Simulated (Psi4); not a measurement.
# C6H10OS (SMILES CS/C(C)=C/C(C)=O): B3LYP/6-31G(d) (spherical functions)

What is the vertical ionisation energy of C6H10OS at B3LYP/6-31G* (spherical functions)? Input form: a Python script.

The calculation is run with Psi4 1.11.

2 further runs of the same task are left out: 2 set aside as unsound or not needed. Runs told in other sessions of the task aren't counted.

### 1 The system as given

The species is C6H10OS (18 atoms), meant as a singlet with charge 0. As SMILES, `CS/C(C)=C/C(C)=O`. The shape is that of a PBE0-D4/def2-TZVP optimisation. This is one conformer, not always the lowest.

Some bond lengths: C1–S2 1.795 Å, S2–C3 1.747 Å, C3–C4 1.488 Å, C3–C5 1.350 Å, C5–C6 1.466 Å, C6–C7 1.510 Å, C6–O8 1.217 Å, C1–H9 1.089 Å, C1–H10 1.090 Å, C1–H11 1.089 Å, C4–H12 1.093 Å, C4–H13 1.087 Å, C4–H14 1.093 Å, C5–H15 1.087 Å, C7–H16 1.094 Å, C7–H17 1.088 Å. Some angles: C1–S2–C3 105.1°, S2–C3–C4 119.1°, S2–C3–C5 115.7°, C4–C3–C5 125.2°, C3–C5–C6 127.2°, C5–C6–C7 114.3°, C5–C6–O8 125.3°, C7–C6–O8 120.4°, S2–C1–H9 112.1°, S2–C1–H10 104.9°.

### 2 Energy and gradient at B3LYP/6-31G(d) (spherical functions)

Contents of run.py:

```python
import psi4

psi4.set_memory(2200000000)
psi4.set_num_threads(1)
psi4.core.set_output_file('output.dat', False)

mol = psi4.geometry("""
0 1
C      5.60899060     2.68227726     0.11706853
S      2.39375388     3.25356037    -0.79716207
C      0.77637508     0.47740151    -0.03461978
C      2.20001915    -1.66719198     1.09927258
C     -1.72293890     0.47653224    -0.54665997
C     -3.52186368    -1.58531014    -0.10877264
C     -6.20117407    -0.99159599    -0.88860592
O     -3.00118744    -3.63381106     0.79878723
H      5.79121689     2.35673414     2.14164551
H      6.61334224     4.41630885    -0.36352661
H      6.44753767     1.12380123    -0.93452626
H      3.71034496    -2.28481117    -0.16835570
H      0.92507763    -3.23706306     1.45658200
H      3.09147856    -1.08935152     2.87138215
H     -2.52902047     2.17388424    -1.37577731
H     -6.27360727    -0.52218802    -2.90046504
H     -7.41160035    -2.60956060    -0.50741036
H     -6.89672557     0.66034590     0.14120034
units au
symmetry c1
""")

psi4.set_options({
    'basis': '6-31G*',
    'puream': True,
    'e_convergence': 1e-09,
    'd_convergence': 1e-08,
    'scf_type': 'pk',
    'dft_radial_points': 99,
    'dft_spherical_points': 590,
})

e_tot = psi4.gradient('b3lyp')
print('gradient / Eh bohr^-1')
print(e_tot.np.round(6))
```

The run is started by

```
python run.py
```

output.dat:

```text
[...]
  Running in c1 symmetry.
[...]
  Nuclear repulsion =  430.708453915964355
[...]
  Multiplicity = 1
[...]
  Nalpha       = 35
  Nbeta        = 35
[...]
    Number of basis functions: 136
[...]
   @RKS iter   1:  -707.49896458174589   -2.21308e-01   7.55710e-03 DIIS/ADIIS
[...]
   @RKS iter  14:  -708.04899585464636    1.36424e-12   1.60050e-09 DIIS
[...]
    Orbital Energies [Eh]
    ---------------------
    Doubly Occupied:
       1A    -88.875278     2A    -19.115362     3A    -10.258261
       4A    -10.235935     5A    -10.216611     6A    -10.178416
       7A    -10.175965     8A    -10.169045     9A     -7.952341
      10A     -5.916573    11A     -5.912245    12A     -5.906902
      13A     -1.023750    14A     -0.849324    15A     -0.776549
      16A     -0.745786    17A     -0.703177    18A     -0.665398
      19A     -0.569275    20A     -0.502475    21A     -0.487456
      22A     -0.456338    23A     -0.454658    24A     -0.434301
      25A     -0.427668    26A     -0.419423    27A     -0.407137
      28A     -0.400920    29A     -0.376490    30A     -0.370885
      31A     -0.351426    32A     -0.326177    33A     -0.306311
      34A     -0.232771    35A     -0.218953
[...]
  @RKS Final Energy:  -708.04899585464636
   => Energetics <=
    Nuclear Repulsion Energy =            430.7084539159643555
    One-Electron Energy =               -1823.8035303079996083
    Two-Electron Energy =                 742.1334896917296646
    DFT Exchange-Correlation Energy =     -57.0874091543408184
    Empirical Dispersion Energy =           0.0000000000000000
    VV10 Nonlocal Energy =                  0.0000000000000000
    Total Energy =                       -708.0489958546463640
[...]
 Multipole Moments:
 ------------------------------------------------------------------------------------
     Multipole            Electronic (a.u.)      Nuclear  (a.u.)        Total (a.u.)
 ------------------------------------------------------------------------------------
 L = 1.  Multiply by 2.5417464519 to convert [e a0] to [Debye]
 Dipole X            :         -1.0035834            1.8343718            0.8307884
 Dipole Y            :          1.7086214           -0.9893484            0.7192731
 Dipole Z            :         -0.9131664            0.8088360           -0.1043304
 Magnitude           :                                                    1.1038333
[...]
  -Total Gradient:
     Atom            X                  Y                   Z
    ------   -----------------  -----------------  -----------------
       1       -0.007859021375    -0.000039164674    -0.001680110441
       2        0.004137360248    -0.013536095871     0.006314162145
       3        0.002079461430     0.003253607726    -0.000909837856
       4       -0.002326005760     0.004974057492    -0.002384572400
       5        0.003746944033    -0.002813642313     0.001862533386
       6        0.001622755889    -0.010071400272     0.004261922207
       7        0.004547423631    -0.001112297962     0.001392989944
       8       -0.004062380374     0.017290599159    -0.007593720368
       9       -0.001354222182     0.000522336199    -0.002035298460
      10       -0.001903894683    -0.001302108873     0.000121716145
      11       -0.001888897295     0.001533854640     0.000516687002
      12       -0.001866399243     0.001555509069     0.000999277058
[...]
```

The script printed:

```text
gradient / Eh bohr^-1
[[-7.8590e-03 -3.9000e-05 -1.6800e-03]
 [ 4.1370e-03 -1.3536e-02  6.3140e-03]
 [ 2.0790e-03  3.2540e-03 -9.1000e-04]
 [-2.3260e-03  4.9740e-03 -2.3850e-03]
 [ 3.7470e-03 -2.8140e-03  1.8630e-03]
 [ 1.6230e-03 -1.0071e-02  4.2620e-03]
 [ 4.5470e-03 -1.1120e-03  1.3930e-03]
 [-4.0620e-03  1.7291e-02 -7.5940e-03]
 [-1.3540e-03  5.2200e-04 -2.0350e-03]
 [-1.9040e-03 -1.3020e-03  1.2200e-04]
 [-1.8890e-03  1.5340e-03  5.1700e-04]
 [-1.8660e-03  1.5560e-03  9.9900e-04]
 [ 7.6700e-04  1.3140e-03 -3.6500e-04]
 [-1.1780e-03  2.5000e-04 -2.3370e-03]
 [ 1.0630e-03 -1.2040e-03  6.9500e-04]
 [ 1.0420e-03 -4.5300e-04  2.4060e-03]
 [ 1.7080e-03  1.5990e-03 -2.7800e-04]
 [ 1.7230e-03 -1.7720e-03 -9.8200e-04]]
```

Run time: 82 s. Hardware: 1 thread of AMD EPYC 7B13 (Zen 3), shared host; peak memory 1.1 GiB.

### 3 The doublet cation: a single-point energy at UB3LYP/6-31G(d) (spherical functions)

Contents of c6h10os.py:

```python
import psi4

psi4.set_memory(2200000000)
psi4.set_num_threads(1)
psi4.core.set_output_file('run.log', False)

mol = psi4.geometry("""
1 2
C
S 1 1.794522
C 2 1.747442 1 105.09976
C 3 1.488461 2 119.08978 1 -0.54636
C 3 1.350051 4 125.20353 2 179.9253
C 5 1.46641 3 127.19285 4 -0.06785
C 6 1.509718 5 114.307 3 179.96504
O 6 1.217237 5 125.3114 3 -0.01802
H 1 1.089398 2 112.06717 3 -62.3985
H 1 1.090485 9 108.61931 2 115.45127
H 1 1.089368 9 110.27942 10 118.93232
H 4 1.093416 3 110.52075 5 120.70529
H 4 1.086766 12 109.39171 3 121.01121
H 4 1.093359 13 109.41527 12 -117.06428
H 5 1.086839 3 117.72529 4 179.92598
H 7 1.093896 6 110.25463 8 -121.18399
H 7 1.088132 16 109.78375 6 -121.06894
H 7 1.093901 17 109.77779 16 117.29977
units angstrom
symmetry c1
no_reorient
no_com
""")

psi4.set_options({
    'basis': '6-31G*',
    'reference': 'uks',
    'puream': True,
    'e_convergence': 1e-09,
    'd_convergence': 1e-08,
    'scf_type': 'pk',
    'dft_radial_points': 99,
    'dft_spherical_points': 590,
    'maxiter': 100,
})

result = psi4.energy("b3lyp", molecule=mol)
print('E =', round(result, 9))
for k, v in sorted(psi4.core.scalar_variables().items()):
    print(f'{k:45s} {v:18.10f}')
```

The run is started by

```
python c6h10os.py
```

run.log:

```text
[...]
  Running in c1 symmetry.
[...]
  Nuclear repulsion =  430.708461403332649
[...]
  Multiplicity = 2
[...]
  Nalpha       = 35
  Nbeta        = 34
[...]
    Number of basis functions: 136
[...]
   @UKS iter   1:  -707.22128477793717    5.63722e-02   7.35483e-03 DIIS/ADIIS
[...]
   @UKS iter  28:  -707.75396930749969   -1.81899e-11   8.46652e-09 DIIS
[...]
   @S^2 Observed:                7.687550524E-01
[...]
    Orbital Energies [Eh]
    ---------------------
    Alpha Occupied:
       1A    -89.130481     2A    -19.315346     3A    -10.458535
       4A    -10.443857     5A    -10.421505     6A    -10.401546
       7A    -10.356507     8A    -10.317814     9A     -8.204453
      10A     -6.166682    11A     -6.166291    12A     -6.161745
      13A     -1.218380    14A     -1.074747    15A     -0.992536
      16A     -0.925893    17A     -0.888721    18A     -0.862538
      19A     -0.770376    20A     -0.703184    21A     -0.686692
      22A     -0.649677    23A     -0.636074    24A     -0.614698
      25A     -0.614602    26A     -0.600726    27A     -0.591813
      28A     -0.579962    29A     -0.562473    30A     -0.539360
      31A     -0.535404    32A     -0.535039    33A     -0.519740
      34A     -0.460190    35A     -0.420641
[...]
  @UKS Final Energy:  -707.75396930749969
   => Energetics <=
    Nuclear Repulsion Energy =            430.7084614033326488
    One-Electron Energy =               -1809.8185652095762634
    Two-Electron Energy =                 728.1672817050896356
    DFT Exchange-Correlation Energy =     -56.8111472063456944
    Empirical Dispersion Energy =           0.0000000000000000
    VV10 Nonlocal Energy =                  0.0000000000000000
    Total Energy =                       -707.7539693074996876
  UHF NO Occupations:
  HONO-2 :   33  A 1.9978702
  HONO-1 :   34  A 1.9936047
[...]
 Multipole Moments:
 ------------------------------------------------------------------------------------
     Multipole            Electronic (a.u.)      Nuclear  (a.u.)        Total (a.u.)
 ------------------------------------------------------------------------------------
 L = 1.  Multiply by 2.5417464519 to convert [e a0] to [Debye]
 Dipole X            :         -0.0156170            0.0205203            0.0049033
 Dipole Y            :          2.4101305           -0.6974332            1.7126974
 Dipole Z            :          1.0719615           -2.1239370           -1.0519755
 Magnitude           :                                                    2.0099773
[...]
```

On the terminal:

```text
E = -707.753969307
CURRENT ENERGY                                   -707.7539693075
CURRENT REFERENCE ENERGY                         -707.7539693075
DD SOLVATION ENERGY                                 0.0000000000
DFT FUNCTIONAL TOTAL ENERGY                      -707.7539693075
DFT TOTAL ENERGY                                 -707.7539693075
DFT VV10 ENERGY                                     0.0000000000
DFT XC ENERGY                                     -56.8111472063
GRID ELECTRONS ALPHA                               35.0000059298
GRID ELECTRONS BETA                                34.0000057790
GRID ELECTRONS TOTAL                               69.0000117088
NUCLEAR REPULSION ENERGY                          430.7084614033
ONE-ELECTRON ENERGY                             -1809.8185652096
PCM POLARIZATION ENERGY                             0.0000000000
PE ENERGY                                           0.0000000000
SCF ITERATION ENERGY                             -707.7539693075
SCF ITERATIONS                                     28.0000000000
SCF TOTAL ENERGY                                 -707.7539693075
TWO-ELECTRON ENERGY                               728.1672817051
XC GRID RADIAL POINTS                              99.0000000000
XC GRID SPHERICAL POINTS                          590.0000000000
XC GRID TOTAL POINTS                           973269.0000000000
```

It took 2.9 min on 1 thread of AMD EPYC 7B13 (Zen 3), shared host; peak memory 1.1 GiB.

### 4 Outcome

Level: B3LYP/6-31G* (spherical functions).

| quantity | value |
| --- | --- |
| singlet C6H10OS: total energy | -708.04900 Eh |
| singlet C6H10OS: dipole moment | 2.81 D |
| singlet C6H10OS: HOMO energy | -5.96 eV |
| singlet C6H10OS: LUMO energy | -1.17 eV |
| singlet C6H10OS: HOMO–LUMO gap | 4.78 eV |
| singlet C6H10OS: largest force on an atom | 0.993 eV/Å |
| doublet cation: total energy | -707.75397 Eh |
| doublet cation: HOMO energy (highest over α and β) | -11.32 eV |
| doublet cation: LUMO energy (lowest over α and β) | -10.09 eV |
| doublet cation: ⟨S²⟩ | 0.769 |
| vertical ionisation energy (to the doublet cation) | 8.028 eV |

**Reading.** Removing an electron at fixed nuclei costs 8.03 eV (185 kcal/mol). The largest force (singlet C6H10OS) is 0.99 eV/Å: the shape isn't a stationary point for this species at this level. −ε(HOMO) before ionisation, 5.96 eV, is 2.07 eV below this ionisation energy.
